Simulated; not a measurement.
# CaAlSiH: one candidate structure, part 2 of 3

Aim: relax CaAlSiH from this start, random cell without symmetry, and see where it ends.

DFT PBE, scalar-relativistic, plane waves, PAW.

### Step 3. Coarse relaxation

Contents of input.yaml:

```yaml
crystal:
  lattice:
    - [4.0258467419, 0.0, 0.0]
    - [1.898742275, 3.6327585353, 0.0]
    - [1.8840464936, 1.2232438843, 5.5205678628]
  atoms:
    - { symbol: Ca, position: [0.3041104746, 0.3787376478, 0.4019893272] }
    - { symbol: Al, position: [0.0742562639, 0.1513647374, 0.0088484058] }
    - { symbol: Si, position: [0.5328289771, 0.6250923436, 0.7911815711] }
    - { symbol: H, position: [0.2586333692, 0.4741210445, 0.758642798] }
basis:
  ecutwfc: 420
kpoints:
  mp_grid: { grid: [6, 6, 4] }
hamiltonian:
  xc: pbe
scf:
  occupations: { method: gaussian, width: 0.1 }
  lower_state_search: "off"
output:
  forces: true
  stress: true
  eigenvalues: true
relax:
  adjacent_minimum: "off"
  f_tol: 0.04
  max_steps: 70
  cell: { stress_tol: 0.4 }
```

Launch:

```
$ dft run input.yaml --threads 1 --pin off --max-ram 2560MiB --backend cpu --events-out ev --progress --plain --runs-dir out
```

The program printed:

```text
Warning: RAYON_NUM_THREADS=1 ignored (pool sized by the plan → 1); use --threads N
Engine: dft, aarch64-unknown-linux-gnu
Pseudopotentials: kind: paw
Pseudopotential: Ca, paw, valence charge 10, recommended cutoff 420 eV (normal), Ca.paw
Pseudopotential: Al, paw, valence charge 3, recommended cutoff 420 eV (normal), Al.paw
Pseudopotential: Si, paw, valence charge 4, recommended cutoff 420 eV (normal), Si.paw
Pseudopotential: H, paw, valence charge 1, recommended cutoff 420 eV (normal), H.paw
Functional definition: PBE
  parameter kappa = 0.804
  parameter beta = 0.06672455060314922
  exchange = pbe_x(kappa = kappa, mu = beta*pi^2/3)
  correlation = pbe_c(beta = beta)
Crystal: 4 atoms, lattice volume = 80.738 Å³
Basis set: ecut = 420 eV, 1557 PW (Γ), exchange–correlation on 54×60×80 points (8 copies of the dense FFT grid, shifted against one another)
Bands: 13, of which v1, the nominal top of the filled ones, is band 9 counted from 1 (8 counted from 0)
Symmetry: 1 space group operations
Space group: P1 (ITA 1), of the structure as read, at distance tolerance 4.3e-5 Å
k-points: 76 of 144 (time reversal used)
Non-local potential: Ca, projectors of the file, l = 0: 3, l = 1: 2, l = 2: 2
Non-local potential: Al, projectors of the file, l = 0: 2, l = 1: 2, l = 2: 1
Non-local potential: Si, projectors of the file, l = 0: 2, l = 1: 2, l = 2: 2
Non-local potential: H, projectors of the file, l = 0: 2, l = 1: 1
PAW form: soft (Blöchl's): semilocal exchange-correlation on the pseudo side does not see the compensation charge
PAW one-centre angular grid: Ca, 110 points (default); XC on 64 Gauss nodes
PAW one-centre angular grid: Al, 110 points (default); XC on 64 Gauss nodes
PAW one-centre angular grid: Si, 110 points (default); XC on 64 Gauss nodes
PAW one-centre angular grid: H, 110 points (default); XC on 64 Gauss nodes
Initial density: superposition of atomic densities (neutral atoms: chi_scale 0, normalization atom), corrected by the library's trained network
Initial wavefunctions: pseudopotential atomic-orbital guess
Functional: x = pbe(κ = 0.804, μ = 0.2195149727645171), c = pbe(β = 0.06672455060314922)
SCF iter   1: F=—  HF=-3006.261613 eV  |F-HF|=—  |Δ(HF+E_count)|=         —  Δρ=2.75e-3  dr2=1.17e-2  ethr=1.77e-3  ⟨swp⟩=7.2  Hψ=7277  notcnv=0
preconditioner: auto → Kerker (q_TF=auto, 2.125 Å⁻¹)  [metal: Δε(μ)=0.046 eV  Ē_g=6.395 eV  σ=0.100 eV  W_gap=0.25  n_scr=14 (ndim 8)  ℏωp=13.1 eV  f_vac=0.000  D(μ)=1.21/eV (n_scr^D=2)]
SCF iter   2: F=—  HF=-3006.260703 eV  |F-HF|=—  |Δ(HF+E_count)|=   9.10e-4  Δρ=1.64e-3  dr2=4.23e-3  ethr=6.52e-5  ⟨swp⟩=1.2  Hψ=1620  notcnv=0
SCF iter   3: F=—  HF=-3006.260137 eV  |F-HF|=—  |Δ(HF+E_count)|=   5.66e-4  Δρ=2.75e-4  dr2=1.37e-4  ethr=2.35e-5  ⟨swp⟩=2.0  Hψ=1269  notcnv=0
SCF iter   4: F=—  HF=-3006.260125 eV  |F-HF|=—  |Δ(HF+E_count)|=   1.14e-5  Δρ=1.25e-4  dr2=3.11e-5  ethr=7.63e-7  ⟨swp⟩=2.4  Hψ=1374  notcnv=0
SCF iter   5: F=—  HF=-3006.260123 eV  |F-HF|=—  |Δ(HF+E_count)|=   1.91e-6  Δρ=3.27e-5  dr2=2.13e-6  ethr=1.73e-7  ⟨swp⟩=2.6  Hψ=1292  notcnv=0
SCF iter   6: F=—  HF=-3006.260124 eV  |F-HF|=—  |Δ(HF+E_count)|=   3.57e-7  Δρ=1.03e-5  dr2=1.79e-7  ethr=1.19e-8  ⟨swp⟩=2.6  Hψ=1471  notcnv=0
SCF iter   7: F=-3006.260124 eV  HF=-3006.260124 eV  |F-HF|=1.81e-9  |Δ(HF+E_count)|=   5.73e-8  Δρ=2.72e-6  dr2=1.06e-8  ethr=5.56e-10  ⟨swp⟩=5.1  Hψ=4657  notcnv=0
SCF 1 converged in 7 iterations: F = -3006.260124 eV  dr2 = 1.06e-8
relax step   1: F+E_penalty+E_count = -3006.26012386 eV  Δ(F+E_penalty+E_count) = +0.000e0 eV  max|allowed force component| = 2.932e-2 eV/Å  Δτ_max = 0.0000 Å  P = -0.069 GPa  Ω = 80.738 Å³  (7 SCF iters, dr2 threshold 1.00e-7 eV, accepted)
Initial density: handed on by an earlier stage of this run
Initial wavefunctions: pseudopotential atomic-orbital guess (no wavefunctions were taken with the density)
iter 1 solved again at ethr=4.37e-7 eV; its pass at ethr=3.10e-3 eV (dr2=7.87e-5 eV) is discarded
SCF iter   1: F=—  HF=-3006.260128 eV  |F-HF|=—  |Δ(HF+E_count)|=         —  Δρ=2.86e-6  dr2=1.11e-8  ethr=4.37e-7  ⟨swp⟩=3.1  Hψ=9871  notcnv=0
eigensolver tolerance schedule: the retry pair's looser diagonalisation over-reported the residual by 7113.23 of it (diagonalisation noise at an unbounded share of the residual, at the tolerance the schedule requests for it); recorded, not acted on — ethr = c·dr2/N_el stays at c = 1.0e-1
preconditioner: auto → Kerker (q_TF=auto, 2.125 Å⁻¹)  [metal: Δε(μ)=0.051 eV  Ē_g=6.410 eV  σ=0.100 eV  W_gap=0.28  n_scr=14 (ndim 8)  ℏωp=13.1 eV  f_vac=0.000  D(μ)=1.14/eV (n_scr^D=2)]
SCF iter   2: F=—  HF=-3006.260124 eV  |F-HF|=—  |Δ(HF+E_count)|=   3.91e-6  Δρ=1.91e-6  dr2=5.96e-9  ethr=6.15e-11  ⟨swp⟩=2.7  Hψ=1841  notcnv=0
SCF iter   3: F=-3006.260124 eV  HF=-3006.260124 eV  |F-HF|=1.59e-10  |Δ(HF+E_count)|=   1.72e-9  Δρ=8.05e-7  dr2=1.12e-9  ethr=1.42e-11  ⟨swp⟩=3.2  Hψ=4432  notcnv=0
SCF 2 converged in 3 iterations: F = -3006.260124 eV  dr2 = 1.12e-9
relax step   2: F+E_penalty+E_count = -3006.26012386 eV  Δ(F+E_penalty+E_count) = -1.607e-9 eV  max|allowed force component| = 2.931e-2 eV/Å  Δτ_max = 0.0000 Å  P = -0.069 GPa  Ω = 80.738 Å³  stress off target by 2.33e-1 GPa  SCF on the basis re-selected at this cell (its energy is not comparable with the rows above)  (3 SCF iters)
basis re-selected at this cell: Δ(F+E_penalty+E_count) = -1.607e-9 eV, ΔP = -0.000 GPa vs the last step (what re-selecting the basis moved, of the pressure what is left beyond the Pulay correction that the steps carried, after the strain that the cell walked since its last selection, with what the two solves' SCF thresholds leave and, on support functions, any second-order correction that the steps lacked; it is no measure of the basis error at this ecutwfc). This SCF's stress stands 2.33e-1 GPa from its target on what of the cell is left free (relax.cell.stress_tol is 4.00e-1 GPa) and its largest allowed force component is 2.93e-2 eV/Å (relax.f_tol is 4.00e-2 eV/Å): within both
SCF converged after 3 iterations
Free energy (F): -3006.260124 eV
Harris-Foulkes:  -3006.260124 eV  (|F-HF|=1.59e-10)
Internal energy: -3006.254410 eV  (E = F + TS)
E sigma→0 (E₀):  -3006.257267 eV
Entropy (-TS):   -0.005713 eV (-1.428 meV/atom)
Fermi energy:    5.779491 eV
--- Per-component energies (eV) ---
  E_band       = -156.672306
  E_kinetic    = 352.470434
  E_local      = -915.279304  (includes V_loc(G=0)·N_el)
  E_nonlocal   = 101.766606
  E_hartree    = 316.179143
  E_xc         = -239.906101
  E_vxc        = -256.828532  (∫ρ·V_xc dr)
  E_paw        = -1838.835233  (= ΣΔE_a)
  E_vpaw       = -71.158442  (= ΣTr[D̂ρ^β])
  E_aug_tail   = -0.001251  (compensation charges beyond the density's cutoff)
  E_ewald      = -782.648705
  E_smearing   = -0.005713  (= −TS)
  E_closure    = 0.000000  (closes the sum)
  Σ components = -3006.260124   (vs F -3006.260124, Δ=0.00e0)
--- Forces (eV/Å), atoms counted from 1 ---
  atom   1  Ca     0.01948390     0.01090497    -0.00648663
  atom   2  Al    -0.00212373    -0.00491873    -0.02034943
  atom   3  Si    -0.02230698     0.00071602     0.02930838
  atom   4  H      0.00495313    -0.00670554    -0.00247602
  max |Σ_I F_I| component: 6.32e-6 eV/Å
--- Stress (GPa, compression-positive) ---
        0.011559      -0.108106       0.041378
       -0.108106      -0.137286      -0.101310
        0.041378      -0.101310      -0.081636
  P = ⅓ Tr σ = -0.0691 GPa (-0.691 kbar)
--- Band table (eV; the first three rows and the last of 76) ---
  k-point 0: bands = ["-35.5599", "-16.5985", "-16.5618", "-16.5483", "-4.8160", "1.4091", "3.2982", "3.8216", "4.8961", "7.1765", "8.2762", "8.5540", "8.6250"]
  k-point 1: bands = ["-35.5599", "-16.6006", "-16.5624", "-16.5484", "-4.7205", "0.8219", "3.0285", "5.0211", "5.2031", "6.8751", "7.7789", "8.0517", "8.7936"]
  k-point 2: bands = ["-35.5599", "-16.6027", "-16.5629", "-16.5484", "-4.6174", "0.3627", "3.0118", "5.1871", "6.3487", "7.1986", "7.4881", "7.7983", "8.1249"]
  k-point 75: bands = ["-35.5542", "-16.6503", "-16.5731", "-16.5695", "-2.7351", "-1.6501", "3.5382", "3.7781", "4.3518", "5.4550", "6.2030", "8.9859", "9.1736"]
--- Relaxed structure (1 steps of the walk, 1 accepted, 1 SCFs on fresh bases) ---
  F+E_penalty+E_count = -3006.26012386 eV   max|allowed force component| = 2.931e-2 eV/Å   (the final SCF, on the basis selected at the relaxed cell)
  cell:  # Å, volume = 80.7379 Å³
    - [4.0258467419, 0.0, 0.0]
    - [1.898742275, 3.6327585353, 0.0]
    - [1.8840464936, 1.2232438843, 5.5205678628]
  atoms:
    - { symbol: Ca, position: [0.3041104746000001, 0.37873764779999985, 0.40198932719999997] }
    - { symbol: Al, position: [0.07425626390000001, 0.15136473739999995, 0.0088484058] }
    - { symbol: Si, position: [0.5328289771000001, 0.6250923435999998, 0.7911815710999999] }
    - { symbol: H, position: [0.25863336920000013, 0.4741210444999998, 0.7586427979999999] }
```

Run time: 17 s. Hardware: 1 thread of Arm Neoverse V2, shared host; peak memory 0.4 GiB.

The steps of the relaxation:

| step | E - E(step 1) (eV/cell) | largest force component (eV/Å) | pressure (GPa) | volume (Å³) |
| --- | --- | --- | --- | --- |
| 1 | 0.0000 | 0.0293 | -0.07 | 80.74 |
| 2 | 0.0000 | 0.0293 | -0.07 | 80.74 |

Step 1 is the start. Step 2 repeats the geometry before it on a plane-wave basis chosen anew for that cell, so its energy need not be comparable with the rows above.

|  | before | after | change |
| --- | --- | --- | --- |
| a (Å) | 4.026 | 4.026 | 0.0 % |
| b (Å) | 4.099 | 4.099 | 0.0 % |
| c (Å) | 5.960 | 5.960 | 0.0 % |
| volume (Å³/atom) | 20.18 | 20.18 | 0.0 % |
| shortest distance (Å) | 1.577 | 1.577 | 0.0 % |
| space group (0.01 Å) | P1 | P1 | same |

(Continued in part 3 of 3.)
